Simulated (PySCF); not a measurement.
# C23H19OS+: NMR shifts, electronic excitations, part 2 of 2

PySCF 2.14.0. Atoms count from 0. Earlier steps stand in the parts before.

## 6. NMR shifts: GIAO BHandHLYP/pcSseg-1

Job settings and geometry (Å):

```
{"job": {"kind": "nmr", "basis": "pcSseg-1", "pop": false, "xc": "BHandHLYP"}, "charge": 1, "multiplicity": 1}
C     -2.696691     2.935217    -2.036229
C     -2.970141     1.881963    -1.018610
C     -2.128671     0.850389    -0.772843
C     -2.363758    -0.214828     0.144251
C     -1.449767    -1.255028     0.339096
C     -0.069557    -1.251675     0.119479
C      0.693797    -0.060850     0.109403
C      2.065451    -0.070681     0.051014
C      2.910141     1.118144     0.093236
C      4.295502     0.976213    -0.055572
C      5.124683     2.078508    -0.009160
C      4.590892     3.343118     0.184016
C      3.220461     3.497556     0.330645
C      2.384058     2.400455     0.284841
O      2.742425    -1.220427    -0.035736
C      2.086678    -2.402483    -0.058103
C      2.873633    -3.550430    -0.164502
C      2.270605    -4.785455    -0.224785
C      0.880434    -4.886333    -0.191146
C      0.102063    -3.759274    -0.070321
C      0.683040    -2.485141     0.015658
C     -3.618027    -0.284879     0.818331
C     -4.597265     0.647695     0.775870
C     -5.867732     0.541881     1.544951
S     -4.478623     2.087423    -0.186607
H     -2.944099     3.920341    -1.645470
H     -1.654829     2.921694    -2.344938
H     -3.317644     2.771038    -2.917380
H     -1.230951     0.797441    -1.372478
H     -1.863797    -2.161815     0.755675
H      0.185853     0.877343     0.239142
H      4.714989    -0.005918    -0.207192
H      6.190260     1.951475    -0.122140
H      5.238995     4.204746     0.221676
H      2.802519     4.480498     0.484919
H      1.323455     2.550734     0.409803
H      3.945537    -3.441579    -0.203965
H      2.872653    -5.676157    -0.305299
H      0.413270    -5.856020    -0.263958
H     -0.971474    -3.857316    -0.061108
H     -3.783551    -1.146166     1.452423
H     -6.685166     0.265655     0.878111
H     -6.125309     1.498956     1.994507
H     -5.791035    -0.209638     2.325944
```

Method: GIAO BHandHLYP/pcSseg-1 NMR shielding, non-relativistic, gas phase.

What it wrote:

```text
start: PBE on a coarse grid of 37335 points
cycle   1  E = -1359.1174359186  dE =  4.258e+00  |g| = 9.684e-01  |ddm| = 7.542e+00
cycle   2  E = -1358.5516952785  dE =  5.657e-01  |g| = 1.701e+00  |ddm| = 2.925e+00
cycle   3  E = -1359.2604681118  dE = -7.088e-01  |g| = 5.373e-01  |ddm| = 2.446e+00
cycle   4  E = -1359.3472013687  dE = -8.673e-02  |g| = 1.685e-01  |ddm| = 8.582e-01
cycle   5  E = -1359.3517188928  dE = -4.518e-03  |g| = 1.098e-01  |ddm| = 3.110e-01
cycle   6  E = -1359.3550366522  dE = -3.318e-03  |g| = 3.551e-02  |ddm| = 1.686e-01
cycle   7  E = -1359.3553523510  dE = -3.157e-04  |g| = 1.133e-02  |ddm| = 4.976e-02
cycle   8  E = -1359.3553826543  dE = -3.030e-05  |g| = 4.367e-03  |ddm| = 1.705e-02
final grid: 341980 points
cycle   9  E = -1360.3290316512  dE = -4.631e-02  |g| = 1.138e-01  |ddm| = 1.270e+00
cycle  10  E = -1360.3301343166  dE = -1.103e-03  |g| = 1.054e-01  |ddm| = 2.360e-01
cycle  11  E = -1360.3324186583  dE = -2.284e-03  |g| = 2.442e-02  |ddm| = 1.287e-01
cycle  12  E = -1360.3325428013  dE = -1.241e-04  |g| = 1.093e-02  |ddm| = 3.652e-02
cycle  13  E = -1360.3325790960  dE = -3.629e-05  |g| = 3.956e-03  |ddm| = 1.718e-02
cycle  14  E = -1360.3325793882  dE = -2.922e-07  |g| = 1.383e-03  |ddm| = 6.642e-03
cycle  15  E = -1360.3325841923  dE = -4.804e-06  |g| = 6.272e-04  |ddm| = 2.893e-03
cycle  16  E = -1360.3325829908  dE =  1.201e-06  |g| = 1.869e-04  |ddm| = 1.184e-03
cycle  17  E = -1360.3325803083  dE =  2.682e-06  |g| = 6.263e-05  |ddm| = 4.058e-04
converged SCF energy = -1360.3325803083

GIAO shielding tensors (ppm)
atom      isotropic    diamagn.    paramagn.     s11        s22        s33       span
  0 C      161.472     244.947     -83.475    146.116    149.856    188.444     42.328
  1 C       10.315     268.677    -258.362   -101.109    -18.767    150.821    251.930
  2 C       56.063     259.886    -203.824    -42.116     52.912    157.392    199.508
  3 C       19.399     261.354    -241.956    -70.128    -38.815    167.139    237.268
  4 C       72.604     260.531    -187.927     -0.332     75.940    142.203    142.535
  5 C       18.929     260.759    -241.830    -76.248    -35.924    168.959    245.207
  6 C       77.926     268.587    -190.660    -12.658     76.416    170.022    182.680
  7 C       11.423     261.899    -250.475    -90.441     16.523    108.188    198.629
  8 C       52.525     261.496    -208.971    -41.017     31.830    166.763    207.780
  9 C       48.287     240.587    -192.299    -63.256     24.903    183.215    246.472
 10 C       47.471     255.796    -208.325    -67.857     30.438    179.832    247.690
 11 C       39.748     255.844    -216.096    -77.535     17.665    179.113    256.648
 12 C       49.099     253.311    -204.211    -66.028     34.047    179.279    245.307
 13 C       52.004     256.185    -204.181    -58.008     35.769    178.252    236.261
 14 O      104.379     402.156    -297.777    -23.028     15.953    320.212    343.240
 15 C       22.905     248.443    -225.538    -72.918     19.367    122.266    195.184
 16 C       58.582     253.462    -194.880    -33.328     41.531    167.543    200.872
 17 C       39.217     257.724    -218.508    -77.392     16.928    178.113    255.505
 18 C       49.956     254.796    -204.840    -63.240     32.796    180.314    243.554
 19 C       52.902     251.081    -198.179    -56.067     35.953    178.820    234.887
 20 C       59.494     264.115    -204.621     -8.040      6.792    179.729    187.769
 21 C       51.341     254.261    -202.920    -45.998     53.729    146.291    192.289
 22 C       12.027     270.267    -258.240    -98.253    -16.903    151.237    249.490
 23 C      161.552     237.878     -76.326    146.585    148.957    189.114     42.528
 24 S      278.603    1057.277    -778.674     22.461    308.422    504.926    482.465
 25 H       29.037      28.531       0.507     24.226     27.931     34.954     10.728
 26 H       29.208      32.252      -3.043     23.792     29.090     34.744     10.952
 27 H       28.877      27.025       1.852     24.665     26.528     35.439     10.774
 28 H       23.946      40.384     -16.438     18.683     21.451     31.705     13.023
 29 H       25.132      40.044     -14.912     18.791     25.232     31.373     12.582
 30 H       23.768      43.885     -20.117     16.198     23.192     31.913     15.715
 31 H       22.900      32.611      -9.711     16.407     22.608     29.684     13.276
 32 H       23.714      25.348      -1.635     19.557     24.452     27.132      7.574
 33 H       23.635      25.257      -1.622     20.012     24.246     26.647      6.635
 34 H       23.917      31.107      -7.189     19.598     24.280     27.873      8.275
 35 H       23.777      39.253     -15.475     17.717     24.087     29.527     11.810
 36 H       23.631      30.362      -6.730     18.260     24.362     28.272     10.012
 37 H       23.376      25.991      -2.615     19.378     24.266     26.484      7.105
 38 H       23.763      27.961      -4.197     19.357     24.682     27.252      7.895
 39 H       23.471      35.532     -12.061     17.569     23.263     29.582     12.013
 40 H       24.436      36.692     -12.257     19.861     23.216     30.230     10.369
 41 H       28.836      22.388       6.448     24.789     26.258     35.460     10.671
 42 H       29.134      24.943       4.191     23.986     28.296     35.121     11.134
 43 H       29.045      25.861       3.184     23.911     28.233     34.990     11.078
```

Wall time 2.4 min (2 threads of Arm Neoverse N1, shared host); peak memory 1.8 GiB.

## 7. What came out

This closing draws on all 2 parts.

```
                                                                           quantity                                                                                                          value
¹³C shifts against TMS (revPBE/pcSseg-1, methanol, means over atoms taken as alike)  164.6, 163.3, 161.4, 156.3, 151.3, 149.8, 138.2, 137.2, 133.6, 132.9, 131.8, 131.6, 129.4, 128.1 ppm and more
 ¹H shifts against TMS (revPBE/pcSseg-1, methanol, means over atoms taken as alike)                               8.55, 8.46, 8.45, 8.28, 8.18, 8.09, 8.04, 8.01, 7.99, 7.68, 7.27, 2.89, 2.87 ppm
                                     shieldings of O, S (revPBE/pcSseg-1, methanol)                                                                                        O14 88.3, S24 251.8 ppm
                                                                               runs                                                                             1 failed, 1 ended on unsound input
```

At revPBE/pcSseg-1: The largest span, 481 ppm, is at S24, where the paramagnetic term is -806 ppm. NICS(1)zz of -24 ppm above the planar ring from C8 marks a diatropic (aromatic) ring current.
